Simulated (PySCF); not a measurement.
# GaH3 (SMILES [H][Ga]([H])[H]) at PBE/LANL2DZ (core potential)

Aim: the energy change on altering one bond length of GaH3 at PBE/LANL2DZ (core potential), from 2 runs. The job is set up through a Python script.

The calculation is run with PySCF 2.14.0.

9 further runs of the same task are left out: 9 set aside as unsound or not needed.

## 1. The structure to begin with

The species is GaH3 (4 atoms), meant as a singlet with charge 0. SMILES: `[H][Ga]([H])[H]`. Geometry: a GFN2-xTB relaxation, a rough one for these elements and not checked as a minimum.

Bond lengths: Ga1–H2 1.567 Å, Ga1–H3 1.567 Å, Ga1–H4 1.566 Å. Angles: H2–Ga1–H3 120.0°, H2–Ga1–H4 120.0°, H3–Ga1–H4 120.0°.

## 2. The energy at PBE/LANL2DZ (core potential)

Input file run.py:

```python
# GaH3
from pyscf import gto, dft

molecule = gto.Mole()
molecule.atom = '''
Ga      -0.000160       0.000060       0.001280
H        1.566090      -0.029140       0.013370
H       -0.757820       1.371010      -0.018620
H       -0.808110      -1.341930       0.003970
'''
molecule.verbose = 3
molecule.max_memory = 1860
molecule.basis = 'lanl2dz'
molecule.ecp = {'Ga': 'lanl2dz'}
molecule.build()

mf = dft.RKS(molecule)
mf.xc = 'pbe'
mf.conv_tol = 1e-10
mf.grids.level = 5
mf.kernel()
if not mf.converged:
    mf = mf.newton().run(mf.mo_coeff, mf.mo_occ)

e_tot = mf.e_tot
print(f'total energy: {e_tot:.8f} hartree')
```

Run with:

```
OMP_NUM_THREADS=1 python run.py
```

The program printed:

```text
converged SCF energy = -3.80206333403
total energy: -3.80206333 hartree
```

It took 1.3 s on 1 thread of Arm Neoverse V1, shared host; peak memory 0.16 GiB.

## 3. The distorted shape, same level

Input file calc.py:

```python
from pyscf import gto, dft

mol = gto.M(
    atom='''
Ga     2.747921     4.564860    -0.006731
H      5.707704     4.509680     0.016116
H      1.316151     7.155580    -0.044337
H     -1.527107    -2.535880     0.007502
''',
    verbose=3,
    basis='lanl2dz',
    unit='bohr',
    ecp={'Ga': 'lanl2dz'},
    max_memory=1860,
)

ks = dft.RKS(mol)
ks.xc = 'pbe'
ks.conv_tol = 1e-10
ks.grids.level = 5
ks.kernel()
if not ks.converged:
    ks = ks.newton().run(ks.mo_coeff, ks.mo_occ)

e_tot = ks.e_tot
print(f'total energy: {e_tot:.8f} hartree')
```

Run with:

```
OMP_NUM_THREADS=1 python calc.py
```

The program printed:

```text
SCF not converged.
SCF energy = -3.63750822067714
converged SCF energy = -3.6375082234505
total energy: -3.63750822 hartree
```

Wall time 3.3 s (1 thread of Arm Neoverse V1, shared host); peak memory 0.2 GiB.

## 4. Results

At PBE/LANL2DZ (core potential):

```
                                                          quantity        value
                                         first shape: total energy  -3.80206 Eh
                                        first shape: dipole moment       0.01 D
                                          first shape: HOMO energy     -7.47 eV
                                          first shape: LUMO energy     -2.63 eV
                                        first shape: HOMO–LUMO gap      4.84 eV
                                     distorted shape: total energy  -3.63751 Eh
                                    distorted shape: dipole moment       2.49 D
                                      distorted shape: HOMO energy     -4.86 eV
                                      distorted shape: LUMO energy     -4.41 eV
                                    distorted shape: HOMO–LUMO gap      0.45 eV
energy change with the Ga1–H4 bond stretched from 1.566 to 4.386 Å     4.478 eV
```

**Reading.** One bond (distorted shape) is far stretched, which a spin-restricted single reference describes badly; a broken-symmetry solution may lie lower. With the Ga1–H4 bond stretched from 1.566 to 4.386 Å the energy rises by 4.48 eV (432 kJ/mol). The first shape isn't relaxed at this level, so the change isn't measured from a minimum. A restricted reference can't describe the breaking bond well at this length. Mulliken charges (first shape) run from -0.08 on H2 to +0.24 on Ga1; they depend strongly on the basis.
